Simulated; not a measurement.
# SiGe: relaxing cell and atoms

The task, for SiGe: one run (relaxing cell and atoms).

Program: an electronic-structure code. Level of theory: DFT PBE, scalar-relativistic, plane waves, PAW. These are calculated values, not measurements.

## Step 1: The structure to begin with

It takes space group P4_122 (No. 91, tetragonal). The conventional cell has a = 5.550 Å, b = 5.550 Å, c = 5.550 Å, α = 90.00°, β = 90.00°, γ = 90.00°. Si (site symmetry 2) is surrounded by 2 Si at 2.40 Å and 2 Ge at 2.40 Å. Around Ge (site symmetry 2) lie 2 Si at 2.40 Å and 2 Ge at 2.40 Å.

Coordinates:

```cif
data_structure
_symmetry_space_group_name_H-M 'P 1'
_symmetry_Int_Tables_number 1
_cell_length_a 5.5500
_cell_length_b 5.5500
_cell_length_c 5.5500
_cell_angle_alpha 90.000
_cell_angle_beta 90.000
_cell_angle_gamma 90.000
_cell_volume 170.95
loop_
_atom_site_label
_atom_site_type_symbol
_atom_site_fract_x
_atom_site_fract_y
_atom_site_fract_z
_atom_site_occupancy
Si1 Si 0.00000 0.00000 0.00000 1
Si2 Si 0.00000 0.50000 0.50000 1
Ge1 Ge 0.50000 0.00000 0.50000 1
Ge2 Ge 0.50000 0.50000 0.00000 1
Si3 Si 0.25000 0.25000 0.25000 1
Ge3 Ge 0.25000 0.75000 0.75000 1
Si4 Si 0.75000 0.25000 0.75000 1
Ge4 Ge 0.75000 0.75000 0.25000 1
```

## Step 2: Relaxing cell and atoms: SiGe, no spin

Contents of input.yaml:

```yaml
crystal:
  lattice:
    - [5.55, 0.0, 0.0]
    - [0.0, 5.55, 0.0]
    - [0.0, 0.0, 5.55]
  atoms:
    - { symbol: Si, position: [0.0, 0.0, 0.0] }
    - { symbol: Si, position: [0.0, 0.5, 0.5] }
    - { symbol: Ge, position: [0.5, 0.0, 0.5] }
    - { symbol: Ge, position: [0.5, 0.5, 0.0] }
    - { symbol: Si, position: [0.25, 0.25, 0.25] }
    - { symbol: Ge, position: [0.25, 0.75, 0.75] }
    - { symbol: Si, position: [0.75, 0.25, 0.75] }
    - { symbol: Ge, position: [0.75, 0.75, 0.25] }
scf:
  occupations: { method: gaussian, width: 0.02 }
output:
  forces: true
  stress: true
  eigenvalues: true
  write_density: true
  write_potential: true
  elf: true
  volumetric_format: npy
kpoints:
  mp_grid: { grid: [6, 6, 6] }
hamiltonian:
  xc: pbe
relax:
  f_tol: 0.01
  adjacent_minimum: "off"
  cell: { stress_tol: 0.03, fix: [shape] }
```

Run with:

```
dft run input.yaml --threads 4 --pin off --max-ram 12288MiB --backend cpu --events-out ev --progress --plain --runs-dir out
```

What it wrote:

```text
Warning: RAYON_NUM_THREADS=4 ignored (pool sized by the plan → 4); use --threads N
Engine: dft, x86_64-unknown-linux-gnu
Pseudopotentials: kind: paw
Pseudopotential: Si, paw, valence charge 4, recommended cutoff 420 eV (normal), Si.paw
Pseudopotential: Ge, paw, valence charge 14, recommended cutoff 420 eV (normal), Ge.paw
Functional definition: PBE
  parameter kappa = 0.804
  parameter beta = 0.06672455060314922
  exchange = pbe_x(kappa = kappa, mu = beta*pi^2/3)
  correlation = pbe_c(beta = beta)
Crystal: 8 atoms, lattice volume = 170.954 Å³
Basis set: ecut = 420 eV, 3407 PW (Γ), exchange–correlation on 80×80×80 points (8 copies of the dense FFT grid, shifted against one another)
Bands: 44, of which v1, the nominal top of the filled ones, is band 36 counted from 1 (35 counted from 0)
Symmetry: 8 space group operations
Space group: P4122 (ITA 91), of the structure as read, at distance tolerance 5.6e-5 Å
k-points: 40 of 216 (time reversal used)
Non-local potential: Si, projectors of the file, l = 0: 2, l = 1: 2, l = 2: 2
Non-local potential: Ge, projectors of the file, l = 0: 2, l = 1: 2, l = 2: 3, l = 3: 1
PAW form: soft (Blöchl's): semilocal exchange-correlation on the pseudo side does not see the compensation charge
PAW one-centre angular grid: Si, 110 points (default); XC on 64 Gauss nodes
PAW one-centre angular grid: Ge, 590 points (default); XC on 64 Gauss nodes
Initial density: superposition of atomic densities (neutral atoms: chi_scale 0, normalization atom), corrected by the library's trained network
Initial wavefunctions: pseudopotential atomic-orbital guess
Functional: x = pbe(κ = 0.804, μ = 0.2195149727645171), c = pbe(β = 0.06672455060314922)
SCF iter   1: F=—  HF=-19722.924092 eV  |F-HF|=—  |Δ(HF+E_count)|=         —  Δρ=1.22e-3  dr2=2.41e-3  ethr=1.77e-3  ⟨swp⟩=7.7  Hψ=7127  notcnv=0
preconditioner: auto → Resta (q_TF=auto, 2.362 Å⁻¹)  ε∞=5.0  [insulator: Δε(μ)=0.546 eV  Ē_g=8.080 eV  σ=0.020 eV  W_gap=1.00  n_scr=32 (ndim 8)  ℏωp=16.1 eV  f_vac=0.004  D(μ)=0.00/eV (n_scr^D=0)  ε∞_Penn≈5.0]
SCF iter   2: F=—  HF=-19722.922347 eV  |F-HF|=—  |Δ(HF+E_count)|=   1.74e-3  Δρ=8.40e-4  dr2=1.15e-3  ethr=3.34e-6  ⟨swp⟩=2.0  Hψ=3546  notcnv=0  defer=34
SCF iter   3: F=—  HF=-19722.922252 eV  |F-HF|=—  |Δ(HF+E_count)|=   9.51e-5  Δρ=4.06e-4  dr2=3.31e-4  ethr=1.60e-6  ⟨swp⟩=2.2  Hψ=2935  notcnv=0  defer=34
SCF iter   4: F=—  HF=-19722.922332 eV  |F-HF|=—  |Δ(HF+E_count)|=   7.93e-5  Δρ=1.57e-4  dr2=3.26e-5  ethr=4.59e-7  ⟨swp⟩=2.0  Hψ=2282  notcnv=0  defer=34
SCF iter   5: F=—  HF=-19722.922444 eV  |F-HF|=—  |Δ(HF+E_count)|=   1.12e-4  Δρ=4.23e-5  dr2=2.73e-6  ethr=4.53e-8  ⟨swp⟩=2.0  Hψ=3082  notcnv=0  defer=34
SCF iter   6: F=-19722.922447 eV  HF=-19722.922447 eV  |F-HF|=4.31e-8  |Δ(HF+E_count)|=   2.84e-6  Δρ=6.49e-6  dr2=4.86e-8  ethr=1.39e-10  ⟨swp⟩=11.1  Hψ=12781  notcnv=0
SCF 1 converged in 6 iterations: F = -19722.922447 eV  dr2 = 4.86e-8
relax step   1: F+E_penalty+E_count = -19722.92244660 eV  Δ(F+E_penalty+E_count) = +0.000e0 eV  max|allowed force component| = 5.722e-1 eV/Å  Δτ_max = 0.0000 Å  P = +2.290 GPa  Ω = 170.954 Å³  fix = [alpha, beta, gamma, b/a, c/a]  reactions: c/a +0.006 GPa  (6 SCF iters, dr2 threshold 1.00e-7 eV, accepted)
Crystal: 8 atoms, lattice volume = 175.062 Å³
Initial density: handed on by an earlier stage of this run
Initial wavefunctions: those handed on with the density
iter 1 solved again at ethr=1.47e-5 eV; its pass at ethr=3.10e-3 eV (dr2=1.06e-2 eV) is discarded
SCF iter   1: F=—  HF=-19723.026535 eV  |F-HF|=—  |Δ(HF+E_count)|=         —  Δρ=3.34e-3  dr2=1.05e-2  ethr=1.47e-5  ⟨swp⟩=2.2  Hψ=8676  notcnv=0
preconditioner: auto → Resta (q_TF=auto, 2.353 Å⁻¹)  ε∞=5.0  [insulator: Δε(μ)=0.416 eV  Ē_g=7.950 eV  σ=0.020 eV  W_gap=1.00  n_scr=32 (ndim 8)  ℏωp=15.9 eV  f_vac=0.007  D(μ)=0.00/eV (n_scr^D=0)  ε∞_Penn≈5.0]
SCF iter   2: F=—  HF=-19723.026818 eV  |F-HF|=—  |Δ(HF+E_count)|=   2.83e-4  Δρ=1.90e-3  dr2=4.01e-3  ethr=1.46e-5  ⟨swp⟩=1.0  Hψ=1760  notcnv=0
SCF iter   3: F=—  HF=-19723.027215 eV  |F-HF|=—  |Δ(HF+E_count)|=   3.97e-4  Δρ=2.04e-4  dr2=7.98e-5  ethr=5.57e-6  ⟨swp⟩=2.4  Hψ=2416  notcnv=0
SCF iter   4: F=—  HF=-19723.027376 eV  |F-HF|=—  |Δ(HF+E_count)|=   1.61e-4  Δρ=6.55e-5  dr2=7.19e-6  ethr=1.11e-7  ⟨swp⟩=2.0  Hψ=3200  notcnv=0
SCF iter   5: F=—  HF=-19723.027381 eV  |F-HF|=—  |Δ(HF+E_count)|=   4.66e-6  Δρ=2.49e-5  dr2=1.48e-6  ethr=1.11e-9  ⟨swp⟩=11.4  Hψ=15723  notcnv=0
SCF iter   6: F=-19723.027382 eV  HF=-19723.027382 eV  |F-HF|=2.15e-7  |Δ(HF+E_count)|=   1.10e-6  Δρ=7.28e-6  dr2=1.25e-7  ethr=1.11e-9  ⟨swp⟩=9.7  Hψ=12336  notcnv=0
SCF 2 converged in 6 iterations: F = -19723.027382 eV  dr2 = 1.25e-7
relax step   2: F+E_penalty+E_count = -19723.02738191 eV  Δ(F+E_penalty+E_count) = -1.049e-1 eV  max|allowed force component| = 6.139e-2 eV/Å  Δτ_max = 0.0391 Å  P = +0.309 GPa  Ω = 175.062 Å³  energy of the carried Pulay correction = -6.137e-4 eV  fix = [alpha, beta, gamma, b/a, c/a]  reactions: c/a -0.001 GPa  (6 SCF iters, dr2 threshold 8.00e-7 eV, accepted)
Crystal: 8 atoms, lattice volume = 175.647 Å³
iter 1 solved again at ethr=2.04e-7 eV; its pass at ethr=3.10e-3 eV (dr2=1.47e-4 eV) is discarded
SCF iter   1: F=—  HF=-19723.028685 eV  |F-HF|=—  |Δ(HF+E_count)|=         —  Δρ=3.54e-4  dr2=1.58e-4  ethr=2.04e-7  ⟨swp⟩=2.5  Hψ=8152  notcnv=0
preconditioner: auto → Resta (q_TF=auto, 2.351 Å⁻¹)  ε∞=5.0  [insulator: Δε(μ)=0.412 eV  Ē_g=7.940 eV  σ=0.020 eV  W_gap=1.00  n_scr=32 (ndim 8)  ℏωp=15.8 eV  f_vac=0.005  D(μ)=0.00/eV (n_scr^D=0)  ε∞_Penn≈5.0]
SCF iter   2: F=—  HF=-19723.028768 eV  |F-HF|=—  |Δ(HF+E_count)|=   8.33e-5  Δρ=1.94e-4  dr2=5.07e-5  ethr=2.04e-7  ⟨swp⟩=1.0  Hψ=1762  notcnv=0
SCF iter   3: F=—  HF=-19723.028767 eV  |F-HF|=—  |Δ(HF+E_count)|=   1.11e-6  Δρ=2.58e-5  dr2=1.95e-6  ethr=7.05e-8  ⟨swp⟩=2.0  Hψ=2129  notcnv=0
SCF iter   4: F=—  HF=-19723.028768 eV  |F-HF|=—  |Δ(HF+E_count)|=   1.37e-6  Δρ=1.35e-5  dr2=2.48e-7  ethr=3.32e-10  ⟨swp⟩=10.3  Hψ=12510  notcnv=0
SCF iter   5: F=-19723.028768 eV  HF=-19723.028768 eV  |F-HF|=6.35e-8  |Δ(HF+E_count)|=   1.41e-7  Δρ=5.02e-6  dr2=4.67e-8  ethr=3.32e-10  ⟨swp⟩=8.0  Hψ=10988  notcnv=0
SCF 3 converged in 5 iterations: F = -19723.028768 eV  dr2 = 4.67e-8
relax step   3: F+E_penalty+E_count = -19723.02876822 eV  Δ(F+E_penalty+E_count) = -1.386e-3 eV  max|allowed force component| = 1.255e-2 eV/Å  Δτ_max = 0.0041 Å  P = +0.057 GPa  Ω = 175.647 Å³  energy of the carried Pulay correction = -6.999e-4 eV  fix = [alpha, beta, gamma, b/a, c/a]  reactions: c/a -0.007 GPa  (5 SCF iters, dr2 threshold 2.39e-7 eV, accepted)
[... 9 lines left out ...]
relax step   4: F+E_penalty+E_count = -19723.02878862 eV  Δ(F+E_penalty+E_count) = -2.040e-5 eV  max|allowed force component| = 4.016e-3 eV/Å  Δτ_max = 0.0005 Å  P = +0.003 GPa  Ω = 175.772 Å³  energy of the carried Pulay correction = -7.184e-4 eV  fix = [alpha, beta, gamma, b/a, c/a]  reactions: c/a -0.008 GPa  (5 SCF iters, dr2 threshold 9.85e-9 eV, accepted)
Initial wavefunctions: pseudopotential atomic-orbital guess (no wavefunctions were taken with the density)
iter 1 solved again at ethr=3.17e-7 eV; its pass at ethr=3.10e-3 eV (dr2=2.28e-4 eV) is discarded
SCF iter   1: F=—  HF=-19723.011577 eV  |F-HF|=—  |Δ(HF+E_count)|=         —  Δρ=6.81e-4  dr2=2.29e-5  ethr=3.17e-7  ⟨swp⟩=3.0  Hψ=11039  notcnv=0
preconditioner: auto → Resta (q_TF=auto, 2.351 Å⁻¹)  ε∞=5.0  [insulator: Δε(μ)=0.413 eV  Ē_g=7.939 eV  σ=0.020 eV  W_gap=1.00  n_scr=32 (ndim 8)  ℏωp=15.8 eV  f_vac=0.005  D(μ)=0.00/eV (n_scr^D=0)  ε∞_Penn≈5.0]
SCF iter   2: F=—  HF=-19723.025106 eV  |F-HF|=—  |Δ(HF+E_count)|=   1.35e-2  Δρ=3.43e-4  dr2=4.36e-6  ethr=3.18e-8  ⟨swp⟩=2.0  Hψ=2460  notcnv=0
SCF iter   3: F=—  HF=-19723.029449 eV  |F-HF|=—  |Δ(HF+E_count)|=   4.34e-3  Δρ=5.57e-5  dr2=3.56e-7  ethr=6.05e-9  ⟨swp⟩=2.0  Hψ=2388  notcnv=0
SCF iter   4: F=—  HF=-19723.029561 eV  |F-HF|=—  |Δ(HF+E_count)|=   1.13e-4  Δρ=4.89e-6  dr2=5.04e-8  ethr=4.95e-10  ⟨swp⟩=2.0  Hψ=2355  notcnv=0
SCF iter   5: F=—  HF=-19723.029562 eV  |F-HF|=—  |Δ(HF+E_count)|=   3.39e-7  Δρ=2.23e-6  dr2=1.88e-8  ethr=7.00e-11  ⟨swp⟩=2.0  Hψ=2983  notcnv=0
SCF iter   6: F=—  HF=-19723.029562 eV  |F-HF|=—  |Δ(HF+E_count)|=   1.77e-8  Δρ=6.27e-7  dr2=1.33e-9  ethr=2.61e-11  ⟨swp⟩=2.0  Hψ=2400  notcnv=0
SCF iter   7: F=—  HF=-19723.029562 eV  |F-HF|=—  |Δ(HF+E_count)|=   1.90e-9  Δρ=1.70e-7  dr2=1.12e-10  ethr=1.84e-12  ⟨swp⟩=2.0  Hψ=2400  notcnv=0
SCF iter   8: F=-19723.029562 eV  HF=-19723.029562 eV  |F-HF|=7.28e-12  |Δ(HF+E_count)|=  3.64e-11  Δρ=6.10e-8  dr2=1.43e-11  ethr=1.00e-12  ⟨swp⟩=5.0  Hψ=6889  notcnv=0
SCF 5 converged in 8 iterations: F = -19723.029562 eV  dr2 = 1.43e-11
relax step   5: F+E_penalty+E_count = -19723.02956170 eV  Δ(F+E_penalty+E_count) = -7.731e-4 eV  max|allowed force component| = 4.002e-3 eV/Å  Δτ_max = 0.0000 Å  P = +0.007 GPa  Ω = 175.772 Å³  fix = [alpha, beta, gamma, b/a, c/a]  reactions: c/a -0.008 GPa  stress off target by 7.14e-3 GPa on what of the cell is left free  SCF on the basis re-selected at this cell (its energy is not comparable with the rows above)  (8 SCF iters)
basis re-selected at this cell: Δ(F+E_penalty+E_count) = -7.731e-4 eV, ΔP = +0.004 GPa vs the last step (what re-selecting the basis moved, of the pressure what is left beyond the Pulay correction that the steps carried, after the strain that the cell walked since its last selection, with what the two solves' SCF thresholds leave and, on support functions, any second-order correction that the steps lacked; it is no measure of the basis error at this ecutwfc). This SCF's stress stands 7.14e-3 GPa from its target on what of the cell is left free (relax.cell.stress_tol is 3.00e-2 GPa) and its largest allowed force component is 4.00e-3 eV/Å (relax.f_tol is 1.00e-2 eV/Å): within both
SCF converged after 8 iterations
Free energy (F): -19723.029562 eV
Harris-Foulkes:  -19723.029562 eV  (|F-HF|=7.28e-12)
Internal energy: -19723.029562 eV  (E = F + TS)
E sigma→0 (E₀):  -19723.029562 eV
Fermi energy:    7.344199 eV
--- Per-component energies (eV) ---
  E_band       = -629.503621
  E_kinetic    = 603.921935
  E_local      = -11362.307682  (includes V_loc(G=0)·N_el)
  E_nonlocal   = 1777.829034
  E_hartree    = 5028.878194
  E_xc         = -521.532190
  E_vxc        = -443.474919  (∫ρ·V_xc dr)
  E_paw        = -10131.204900  (= ΣΔE_a)
  E_vpaw       = -1263.229268  (= ΣTr[D̂ρ^β])
  E_aug_tail   = 0.001095  (compensation charges beyond the density's cutoff)
  E_ewald      = -5118.615047
  E_smearing   = -0.000000  (= −TS)
  E_closure    = -0.000000  (closes the sum)
  Σ components = -19723.029562   (vs F -19723.029562, Δ=0.00e0)
--- Forces (eV/Å), atoms counted from 1 ---
  atom   1  Si     0.00000000    -0.00400211     0.00000000
  atom   2  Si     0.00000000     0.00400211     0.00000000
  atom   3  Ge     0.00000000     0.00304216     0.00000000
  atom   4  Ge     0.00000000    -0.00304216     0.00000000
  atom   5  Si     0.00400211     0.00000000     0.00000000
  atom   6  Ge    -0.00304216     0.00000000     0.00000000
  atom   7  Si    -0.00400211     0.00000000     0.00000000
  atom   8  Ge     0.00304216     0.00000000     0.00000000
  max |Σ_I F_I| component: 2.08e-17 eV/Å
--- Stress (GPa, compression-positive) ---
        0.011014       0.000000       0.000000
        0.000000       0.011014       0.000000
        0.000000       0.000000      -0.000607
  P = ⅓ Tr σ = 0.0071 GPa (0.071 kbar)
--- Band table (eV; the first three rows and the last of 40) ---
  k-point 0: bands = ["-17.3803", "-17.3338", "-17.3338", "-17.3301", "-17.2661", "-17.2661", "-17.2658", "-17.2427", "-17.2313", "-17.2081", "-17.2081", "-17.2076", "-17.1762", "-17.1743", "-17.1743", "-17.1539", "-17.1285", "-17.1285", "-17.1259", "-17.0789", "-5.0628", "-1.4667", "-1.4667", "-1.1791", "-1.1010", "-0.8026", "-0.8026", "4.1226", "4.2304", "4.2304", "4.2334", "4.2484", "4.3359", "7.0779", "7.0779", "7.1387", "7.5982", "7.5982", "7.8572", "7.8925", "8.2289", "8.2289", "8.5236", "9.6405"]
  k-point 1: bands = ["-17.3790", "-17.3463", "-17.3284", "-17.3236", "-17.2667", "-17.2654", "-17.2636", "-17.2440", "-17.2318", "-17.2194", "-17.2074", "-17.2004", "-17.1753", "-17.1740", "-17.1706", "-17.1547", "-17.1382", "-17.1278", "-17.1173", "-17.0810", "-4.9494", "-2.3627", "-1.1957", "-1.1517", "-1.0731", "-1.0194", "0.2351", "3.9366", "3.9604", "3.9641", "3.9750", "4.3679", "4.3708", "6.0608", "6.6741", "6.6953", "7.6458", "8.0495", "8.4586", "8.4902", "8.5730", "8.7428", "9.3550", "9.4887"]
  k-point 2: bands = ["-17.3750", "-17.3582", "-17.3241", "-17.3185", "-17.2659", "-17.2648", "-17.2591", "-17.2478", "-17.2326", "-17.2281", "-17.2062", "-17.2003", "-17.1727", "-17.1697", "-17.1656", "-17.1570", "-17.1431", "-17.1329", "-17.1060", "-17.0869", "-4.6111", "-3.2938", "-1.1037", "-1.0943", "-1.0139", "-0.9985", "1.5825", "3.5206", "3.5384", "3.5420", "3.5624", "4.5713", "4.6846", "4.7003", "5.9129", "5.9417", "7.8249", "8.7495", "8.9672", "9.8345", "9.8401", "9.8549", "9.9137", "10.4655"]
  k-point 39: bands = ["-17.3669", "-17.3669", "-17.3200", "-17.3200", "-17.2663", "-17.2663", "-17.2547", "-17.2547", "-17.2299", "-17.2299", "-17.2012", "-17.2012", "-17.1702", "-17.1702", "-17.1619", "-17.1619", "-17.1412", "-17.1412", "-17.0951", "-17.0951", "-3.1589", "-3.1589", "-2.6830", "-2.6830", "-0.2489", "-0.2489", "0.2369", "0.2369", "5.5973", "5.5973", "5.7423", "5.7423", "5.9434", "5.9434", "6.0920", "6.0920", "7.5503", "7.5503", "8.1801", "8.1801", "10.3504", "10.3504", "10.4599", "10.4599"]
--- Relaxed structure (4 steps of the walk, 4 accepted, 1 SCFs on fresh bases) ---
  F+E_penalty+E_count = -19723.02956170 eV   max|allowed force component| = 4.002e-3 eV/Å   (the final SCF, on the basis selected at the relaxed cell)
  cell:  # Å, volume = 175.7723 Å³
    - [5.6016609605881404, 0.0, 0.0]
    - [0.0, 5.6016609605881404, 0.0]
    - [0.0, 0.0, 5.6016609605881404]
  atoms:
    - { symbol: Si, position: [1.9535174279018235e-20, 0.006125477391333562, 0.0] }
    - { symbol: Si, position: [1.953517427901822e-20, 0.49387452260866643, 0.5] }
    - { symbol: Ge, position: [0.5, 0.006283963831809821, 0.5] }
    - { symbol: Ge, position: [0.5, 0.4937160361681902, 0.0] }
    - { symbol: Si, position: [0.2438745226086664, 0.25, 0.25] }
    - { symbol: Ge, position: [0.24371603616819015, 0.7499999999999999, 0.7499999999999999] }
    - { symbol: Si, position: [0.7561254773913335, 0.25, 0.7499999999999999] }
    - { symbol: Ge, position: [0.7562839638318098, 0.7499999999999999, 0.25] }
```

It took 33 s on 4 threads of Intel Xeon Platinum 8488C (Sapphire Rapids), shared host; peak memory 0.66 GiB.

Step by step:

```
step  energy from step 1 (eV/cell)  largest force component (eV/Å)  pressure (GPa)  volume (Å³)
   1                        0.0000                          0.5722            2.29       170.95
   2                       -0.1049                          0.0614            0.31       175.06
   3                       -0.1063                          0.0126            0.06       175.65
   4                       -0.1063                          0.0040            0.00       175.77
   5                       -0.1071                          0.0040            0.01       175.77
```

Step 1 is the start. Step 5 repeats the geometry before it on a plane-wave basis chosen anew for that cell, so its energy need not be comparable with the rows above.

|  | before | after | change |
| --- | --- | --- | --- |
| a (Å) | 5.550 | 5.602 | +0.9 % |
| b (Å) | 5.550 | 5.602 | +0.9 % |
| c (Å) | 5.550 | 5.602 | +0.9 % |
| volume (Å³/atom) | 21.37 | 21.97 | +2.8 % |
| shortest distance (Å) | 2.403 | 2.386 | -0.7 % |
| space group (0.01 Å) | P4_122 | P4_122 | same |

Forces and stress were held to the start's 8 operations: a distortion of lower symmetry was not tested.

Density in a lattice plane of the grid's cell (edges 5.60 and 5.60 Å, at 0.006 of the third edge), which holds Si and Ge.

Ten even steps from '0' (0.01 e/Å³) to '9' (43.07 e/Å³):
```
000000000000000000000000
000000000000000000000000
000000000000000000000000
000000000000000000000000
000000000000000000000000
000000000000000000000000
000000000000000000000000
000000000000000000000000
000000000002420000000000
000000000015951000000000
000000000002420000000000
000000000000000000000000
000000000000000000000000
000000000000000000000000
000000000000000000000000
000000000000000000000000
000000000000000000000000
000000000000000000000000
000000000000000000000000
000000000000000000000000
```
Columns run along the first of these edges and rows up along the second, over one cell in 24 and 20 even steps from the bottom left corner. Atoms in the plane (fractional): Si at (0.00, 0.00), Ge at (0.50, 0.50).

ELF in the same plane.

Ten even steps from ' ' (0.01) to '@' (0.79):
```
==--++##%%##++--..              ..--**%%%%%%++==
++**%%@@@@##++--....          ..::==**%%@@@@%%**
##%%@@@@%%##++--::............::--==**%%@@@@@@%%
####%%%%##**++==----::::::::----==++**##%%@@%%%%
++++++++++++====++++++====++++****++++********++
::::------====++******++++++**######**++====----
........::--++**##**++======++**####**==--::....
      ....--++****++==::::::==++**##**==::..    
        ..--++++++==..      ::==++**++--..      
        ..--++++++--..      ..--++++++--..      
        ..--++**++==::      ..==++++++--..      
      ..::==**##**++==::::::==++****++--....    
......::--==**####**++======++**##**++--::......
::----====++**######**++++++******++====------::
++++********++++****++++====++++++====++++++++++
##%%%%@@%%##**++==----::::::::----==++**##%%%%##
##%%@@@@@@%%**==--::............::--++##%%@@@@%%
++**%%@@@@%%**==::..          ....--++##@@@@%%**
====++%%%%%%**--..              ..--++##%%##++--
**====**%%##++--..              ..--++##%%**====
```
Columns run along the first of these edges and rows up along the second, over one cell in 24 and 20 even steps from the bottom left corner. Atoms in the plane (fractional): Si at (0.00, 0.00), Ge at (0.50, 0.50).

Both are smooth fields of the valence electrons: close to the nuclei they are not physical.

The highest ELF values outside the cores: 0.95 on the Si–Si line, 1.1 Å from Si; 0.92 on the Si–Ge line, 1.0 Å from Si; 0.78 on the Ge–Ge line, 1.2 Å from Ge.

## Step 3: Results

```
step  volume (Å³/atom)  pressure (GPa)  energy (eV)  gap on the mesh (eV)  time
   2             21.97             0.0   -19723.030                  0.41  33 s
```

```
            quantity                                                                      value
relaxed cell, step 2  a = 5.602 Å, b = 5.602 Å, c = 5.602 Å, α = 90.00°, β = 90.00°, γ = 90.00°
```

The values hold for the settings typed; their convergence was not tested in this session.

These are semilocal Kohn-Sham gaps, which aren't the measured quantity. Such gaps usually fall short of the measured ones.
